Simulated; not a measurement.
# TiPd: the cost of one run

Computed with an electronic-structure code (DFT PBE, scalar-relativistic, plane waves, PAW, unless a step's input says otherwise).

### 1 The structure to begin with

The structure is hexagonal, space group P6_3/mmc (No. 194). Conventional cell: a = 3.637 Å, b = 3.637 Å, c = 5.195 Å, α = 90.00°, β = 90.00°, γ = 120.00°. Ti (site symmetry -3m) is surrounded by 6 Pd at 2.47 Å and 2 Ti at 2.60 Å. Pd (site symmetry -6m2) is surrounded by 6 Ti at 2.47 Å.

As a file:

```xyz
4
Lattice="3.6366 0.0000 0.0000 -1.8183 3.1494 0.0000 0.0000 0.0000 5.1951" Properties=species:S:1:pos:R:3 pbc="T T T"
Ti    0.0000    0.0000    0.0000
Ti    0.0000    0.0000    2.5975
Pd    0.0000    2.0996    1.2988
Pd    1.8183    1.0498    3.8963
```

This is candidate A: nickel arsenide type (P6_3/mmc, No. 194).

(A quick probe on a coarse mesh, which set the mesh and smearing, is not shown.)

### 3 A loose first relaxation (candidate A)

Input file input.yaml:

```yaml
crystal:
  lattice:
    - [3.6365675958, 0.0, 0.0]
    - [-1.8182837979, 3.1493599205, 0.0]
    - [0.0, 0.0, 5.1950970012]
  atoms:
    - { symbol: Ti, position: [0.0, 0.0, 0.0] }
    - { symbol: Ti, position: [0.0, 0.0, 0.5] }
    - { symbol: Pd, position: [0.3333333333, 0.6666666667, 0.25] }
    - { symbol: Pd, position: [0.6666666667, 0.3333333333, 0.75] }
basis:
  ecutwfc: 420
kpoints:
  mp_grid: { grid: [6, 6, 4] }
hamiltonian:
  xc: pbe
scf:
  occupations: { method: gaussian, width: 0.1 }
  lower_state_search: "off"
output:
  forces: true
  stress: true
  eigenvalues: true
relax:
  adjacent_minimum: "off"
  f_tol: 0.04
  max_steps: 70
  cell: { stress_tol: 0.4 }
```

The run is started by

```bash
$ dft run input.yaml --threads 1 --pin off --max-ram 2560MiB --backend cpu --events-out ev --progress --plain --runs-dir out
```

What time and memory should one allow on 1 thread of AMD EPYC 7R43 (Zen 3), shared host?

About 2 min, with a peak of 0.41 GiB.
